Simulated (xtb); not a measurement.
# GFN2-xTB run of B2As2H8 ((H2B-mu-AsH2)2)

We compute an optimisation with harmonic vibrations of B2As2H8 ((H2B-mu-AsH2)2). 

Program for the calculation: xtb 6.7.1.

7 further runs of the same task are left out: 7 set aside as unsound or not needed.

## Step 1: The molecule

The species is B2As2H8 (12 atoms), meant as a singlet with charge 0. The shape comes from GFN2-xTB, which is rough for such elements, and wasn't checked as a minimum. The run starts from this shape.

Bond lengths: B1–As4 2.080 Å, As4–B5 2.081 Å, B1–As8 2.081 Å, B5–As8 2.081 Å, B1–H2 1.189 Å, B1–H3 1.189 Å, B5–H6 1.189 Å, B5–H7 1.189 Å, As4–H9 1.508 Å, As4–H10 1.508 Å, As8–H11 1.507 Å, As8–H12 1.507 Å. Some angles: B1–As4–B5 92.0°, As4–B1–As8 88.1°, As4–B5–As8 88.0°, B1–As8–B5 91.9°, B1–As4–H9 119.1°, B1–As4–H10 118.8°, B5–As4–H9 119.1°, B5–As4–H10 118.9°, H2–B1–As4 112.8°, H2–B1–As8 112.8°.

## Step 2: An optimisation with harmonic vibrations at GFN2-xTB

The input, struc.xyz:

```xyz
12
(H2B-mu-AsH2)2
B      0.791450    -0.592360     1.122850
H      1.748770    -0.058210     1.583610
H      0.512140    -1.633670     1.624690
As     0.841810    -0.685910    -0.954590
B     -0.793820     0.589610    -1.123250
H     -1.750160     0.053270    -1.583100
H     -0.516510     1.631150    -1.625190
As    -0.841890     0.686300     0.955070
H      0.792610    -2.033590    -1.628780
H      2.120860    -0.327040    -1.667310
H     -0.784570     2.035570     1.624740
H     -2.120720     0.334870     1.671250
```

Started as:

```
xtb struc.xyz --ohess vtight -P 1 > run.log 2> xtb.err
```

The program printed:

```text
* xtb version 6.7.1
[...]
          :  # basis functions                  36          :
[...]
          :  # electrons                        24          :
[...]
          :  Hamiltonian                  GFN2-xTB          :
[...]
          :  net charge                          0          :
          :  unpaired electrons                  0          :
[...]
   *** convergence criteria satisfied after 14 iterations ***
[...]
   *** GEOMETRY OPTIMIZATION CONVERGED AFTER 7 ITERATIONS ***
[...]
   *** convergence criteria satisfied after 3 iterations ***
[...]
         ::                     SUMMARY                     ::
         :::::::::::::::::::::::::::::::::::::::::::::::::::::
         :: total energy             -11.247959747329 Eh    ::
         :: gradient norm              0.000006692087 Eh/a0 ::
         :: HOMO-LUMO gap              5.521934990214 eV    ::
         ::.................................................::
         :: SCC energy               -11.318876958236 Eh    ::
         :: -> isotropic ES            0.046297013474 Eh    ::
         :: -> anisotropic ES          0.003304887029 Eh    ::
         :: -> anisotropic XC          0.002596489026 Eh    ::
         :: -> dispersion             -0.009019007614 Eh    ::
         :: repulsion energy           0.070917210907 Eh    ::
         :: add. restraining           0.000000000000 Eh    ::
         :: total charge               0.000000000000 e     ::
         :::::::::::::::::::::::::::::::::::::::::::::::::::::
[...]
        12        2.0000           -0.3680291             -10.0146 (HOMO)
        13                         -0.1651018              -4.4926 (LUMO)
[...]
     #   Z          covCN         q      C6AA      α(0)
     1   5 B        3.739     0.154    20.008     7.223
     2   1 H        0.932    -0.096     5.432     3.644
     3   1 H        0.932    -0.096     5.432     3.644
     4  33 As       4.532     0.053   212.636    26.721
     5   5 B        3.739     0.154    20.008     7.223
     6   1 H        0.932    -0.096     5.432     3.644
     7   1 H        0.932    -0.096     5.432     3.644
     8  33 As       4.532     0.053   212.636    26.721
     9   1 H        0.971    -0.007     3.180     2.787
    10   1 H        0.971    -0.007     3.182     2.788
    11   1 H        0.971    -0.007     3.182     2.788
    12   1 H        0.971    -0.007     3.180     2.787
[...]
molecular dipole:
                 x           y           z       tot (Debye)
 q only:        0.000       0.001      -0.000
   full:        0.001       0.001      -0.000       0.004
molecular quadrupole (traceless):
[...]
 projected vibrational frequencies (cm⁻¹)
Molecule has the following symmetry elements: (i) 3*(C2) 3*(sigma)
It seems to be the D2h point group
eigval :       -0.00    -0.00     0.00     0.00     0.00     0.00
eigval :       21.22   223.26   226.36   265.80   360.79   361.36
eigval :      395.54   463.49   506.50   508.86   514.48   634.02
eigval :      640.91   747.25   844.70   879.87   914.77   917.35
eigval :      967.58   997.79  1147.73  1159.79  1830.45  1846.11
eigval :     1848.14  1850.61  2446.91  2447.41  2452.99  2453.55
[...]
         ::                  THERMODYNAMIC                  ::
         :::::::::::::::::::::::::::::::::::::::::::::::::::::
         :: total free energy         -11.208748665981 Eh   ::
         ::.................................................::
         :: total energy              -11.247959747328 Eh   ::
         :: zero point energy           0.070339796495 Eh   ::
         :: G(RRHO) w/o ZPVE           -0.031128715147 Eh   ::
         :: G(RRHO) contrib.            0.039211081347 Eh   ::
         :::::::::::::::::::::::::::::::::::::::::::::::::::::
[...]
          | TOTAL ENERGY              -11.247959747328 Eh   |
          | TOTAL ENTHALPY            -11.168794136046 Eh   |
          | TOTAL FREE ENERGY         -11.208748665981 Eh   |
          | GRADIENT NORM               0.000006719890 Eh/α |
[...]
```

Standard error:

```text
normal termination of xtb
```

It also wrote xtbopt.xyz:

```text
12
 energy: -11.247959747329 gnorm: 0.000006692087 xtb: 6.7.1
B            0.79145595902875       -0.59191751309637        1.12313058634629
H            1.74871262945714       -0.05859754504692        1.58516448682174
H            0.51171940761489       -1.63373762841752        1.62384852365077
As           0.84279440919462       -0.68438281702595       -0.95459063785153
B           -0.79304452703521        0.58989321393890       -1.12307908087135
H           -1.74981861745105        0.05305035815592       -1.58214954126897
H           -0.51692834411765        1.63124050128922       -1.62666762128518
As          -0.84196149819666        0.68545640460081        0.95455141899736
H            0.79050339347906       -2.03281646001648       -1.62714772458837
H            2.12166158034283       -0.32726453629782       -1.66878487331489
H           -0.78432440366349        2.03513991466915        1.62401476196692
H           -2.12079998874048        0.33392610738671        1.67169970151937
```

Wall time 0.32 s (1 thread of Intel Xeon 6975P-C (Granite Rapids), shared host).

## Step 3: Outcome

Level: GFN2-xTB.

| quantity | value |
| --- | --- |
| total energy at the end | -11.24796 Eh |
| dipole moment | 0.00 D |
| HOMO energy | -10.01 eV |
| LUMO energy | -4.49 eV |
| HOMO–LUMO gap | 5.52 eV |
| dispersion energy | -23.68 kJ/mol |
| mean polarisability (D4 model) | 93.6 bohr³ |
| lowest harmonic wavenumber | 21 cm⁻¹ |
| highest harmonic wavenumber | 2454 cm⁻¹ |
| zero-point energy | 184.7 kJ/mol |

**Reading.** At the final geometry: Bond lengths: B1–As4 2.080 Å, As4–B5 2.080 Å, B1–As8 2.080 Å, B5–As8 2.080 Å, B1–H2 1.189 Å, B1–H3 1.189 Å, B5–H6 1.189 Å, B5–H7 1.189 Å, As4–H9 1.508 Å, As4–H10 1.508 Å, As8–H11 1.508 Å, As8–H12 1.508 Å. Some angles: B1–As4–B5 92.0°, As4–B1–As8 88.0°, As4–B5–As8 88.0°, B1–As8–B5 92.0°, B1–As4–H9 119.0°, B1–As4–H10 118.9°, B5–As4–H9 119.0°, B5–As4–H10 118.9°, H2–B1–As4 112.8°, H2–B1–As8 112.8°. All 30 modes are real, though the softest (21 cm⁻¹) is within numerical noise.
